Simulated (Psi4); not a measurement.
**B3LYP/def2-SVP (sweep point 3) run of GeH2 (SMILES [GeH2])**

Aim: the vertical electron affinity of GeH2 at B3LYP/def2-SVP (sweep point 3), from 2 runs. 

The calculation is run with Psi4 1.11.

## (1) Starting point

GeH2 has 3 atoms, charge 0, and is taken as a singlet. SMILES: `[GeH2]`. The shape is that of a PBE0-D4/def2-TZVP optimisation.

Bond lengths: Ge1–H2 1.595 Å, Ge1–H3 1.594 Å. Angles: H2–Ge1–H3 90.6°.

## (2) A single-point energy at B3LYP/def2-SVP (sweep point 3)

Contents of geh2.inp:

```
memory 1.6 GB

molecule m {
  0 1
  Ge    -1.07733286     0.76552805    -0.49832078
  H      1.47965556     1.40520035     0.96187060
  H     -0.40232269    -2.17072840    -0.46354982
  units bohr
  symmetry c1
}

set basis def2-SVP
set puream true
set scf_type pk
set dft_radial_points 35
set dft_spherical_points 110

energy_value, wavefunction = energy('b3lyp', return_wfn=True)
```

Started as:

```
psi4 geh2.inp geh2.out -n 1
```

geh2.out:

```text
[...]
  Running in c1 symmetry.
[...]
  Nuclear repulsion =   21.473702033599352
[...]
  Multiplicity = 1
[...]
  Nalpha       = 17
  Nbeta        = 17
[...]
    Number of basis functions: 42
[...]
   @RKS iter   1: -2076.69436878418492   -2.27008e+00   5.50159e-02 ADIIS/DIIS
[...]
   @RKS iter   8: -2077.94972292944385   -7.86713e-10   7.24795e-08 DIIS
[...]
    Orbital Energies [Eh]
    ---------------------
    Doubly Occupied:
       1A   -398.721650     2A    -49.775660     3A    -44.309556
       4A    -44.305994     5A    -44.305174     6A     -6.223368
       7A     -4.404713     8A     -4.392563     9A     -4.389512
      10A     -1.224339    11A     -1.221030    12A     -1.218492
      13A     -1.210914    14A     -1.208398    15A     -0.518791
      16A     -0.314389    17A     -0.245968
[...]
  @RKS Final Energy: -2077.94972292944385
   => Energetics <=
    Nuclear Repulsion Energy =             21.4737020335993520
    One-Electron Energy =               -2937.7716791002230821
    Two-Electron Energy =                 902.5294183249757225
    DFT Exchange-Correlation Energy =     -64.1811641877958721
    Empirical Dispersion Energy =           0.0000000000000000
    VV10 Nonlocal Energy =                  0.0000000000000000
    Total Energy =                      -2077.9497229294438512
[...]
 Multipole Moments:
 ------------------------------------------------------------------------------------
     Multipole            Electronic (a.u.)      Nuclear  (a.u.)        Total (a.u.)
 ------------------------------------------------------------------------------------
 L = 1.  Multiply by 2.5417464519 to convert [e a0] to [Debye]
 Dipole X            :         -1.9828125            1.9501117           -0.0327007
 Dipole Y            :          1.2876026           -1.2664574            0.0211452
 Dipole Z            :         -0.0000000           -0.0000000           -0.0000000
 Magnitude           :                                                    0.0389417
[...]
```

Wall time 2.9 s (1 thread of Intel Xeon Platinum 8259CL at 2.50GHz (Skylake/Cascade Lake), shared host); peak memory 0.22 GiB.

## (3) The doublet anion, same level

Contents of calc.dat:

```
memory 1600 MB

molecule {
  -1 2
  Ge    -1.07733286     0.76552805    -0.49832078
  H      1.47965556     1.40520035     0.96187060
  H     -0.40232269    -2.17072840    -0.46354982
  units bohr
  symmetry c1
}

set {
  basis                def2-SVP
  reference            uks
  puream               true
  scf_type             pk
  dft_radial_points    35
  dft_spherical_points 110
  maxiter              150
}

e, wfn = energy("b3lyp", return_wfn=True)
```

Started as:

```
psi4 calc.dat calc.out -n 1
```

calc.out:

```text
[...]
  Running in c1 symmetry.
[...]
  Nuclear repulsion =   21.473702033599352
[...]
  Multiplicity = 2
[...]
  Nalpha       = 18
  Nbeta        = 17
[...]
    Number of basis functions: 42
[...]
   @UKS iter   1: -2076.40687557169167   -1.98258e+00   5.71453e-02 DIIS/ADIIS
[...]
   @UKS iter   9: -2077.97744930024919   -6.34918e-09   3.11846e-07 DIIS
[...]
   @S^2 Observed:                7.527858073E-01
[...]
    Orbital Energies [Eh]
    ---------------------
    Alpha Occupied:
       1A   -398.428186     2A    -49.481940     3A    -44.014539
       4A    -44.013352     5A    -44.012613     6A     -5.929384
       7A     -4.104552     8A     -4.102153     9A     -4.099319
      10A     -0.925581    11A     -0.924694    12A     -0.923167
      13A     -0.922325    14A     -0.920331    15A     -0.261200
      16A     -0.068023    17A      0.001239    18A      0.066270
    Alpha Virtual:
      19A      0.259638    20A      0.294288    21A      0.370783
      22A      0.523721    23A      0.543665    24A      0.575033
      25A      0.630126    26A      0.633321    27A      0.635345
[...]
  @UKS Final Energy: -2077.97744930024919
   => Energetics <=
    Nuclear Repulsion Energy =             21.4737020335993520
    One-Electron Energy =               -2947.5387020272182781
    Two-Electron Energy =                 912.4509393604071192
    DFT Exchange-Correlation Energy =     -64.3633886670371709
    Empirical Dispersion Energy =           0.0000000000000000
    VV10 Nonlocal Energy =                  0.0000000000000000
    Total Energy =                      -2077.9774493002491909
[...]
 Multipole Moments:
 ------------------------------------------------------------------------------------
     Multipole            Electronic (a.u.)      Nuclear  (a.u.)        Total (a.u.)
 ------------------------------------------------------------------------------------
 L = 1.  Multiply by 2.5417464519 to convert [e a0] to [Debye]
 Dipole X            :         -2.1346136            1.9501117           -0.1845018
 Dipole Y            :          1.3861600           -1.2664574            0.1197027
 Dipole Z            :         -0.0000000           -0.0000000           -0.0000000
 Magnitude           :                                                    0.2199310
[...]
```

Run time: 3 s. Hardware: 1 thread of Intel Xeon Platinum 8259CL at 2.50GHz (Skylake/Cascade Lake), shared host; peak memory 0.22 GiB.

## (4) Summary of results

Level: B3LYP/def2-SVP (sweep point 3).

| quantity | value |
| --- | --- |
| singlet GeH2: total energy | -2077.94972 Eh |
| singlet GeH2: dipole moment | 0.10 D |
| singlet GeH2: HOMO energy | -6.69 eV |
| singlet GeH2: LUMO energy | -3.27 eV |
| singlet GeH2: HOMO–LUMO gap | 3.43 eV |
| doublet anion: total energy | -2077.97745 Eh |
| doublet anion: HOMO energy (highest over α and β) | 1.80 eV |
| doublet anion: LUMO energy (lowest over α and β) | 4.35 eV |
| doublet anion: ⟨S²⟩ | 0.753 |
| vertical electron affinity (to the doublet anion) | 0.754 eV |

What this shows: At fixed nuclei the extra electron is bound by 0.75 eV (72.8 kJ/mol). The basis has no diffuse functions, so the error can pass this value. The HOMO (doublet anion) lies at positive energy, 1.80 eV; only total energies tell whether the electron is bound.
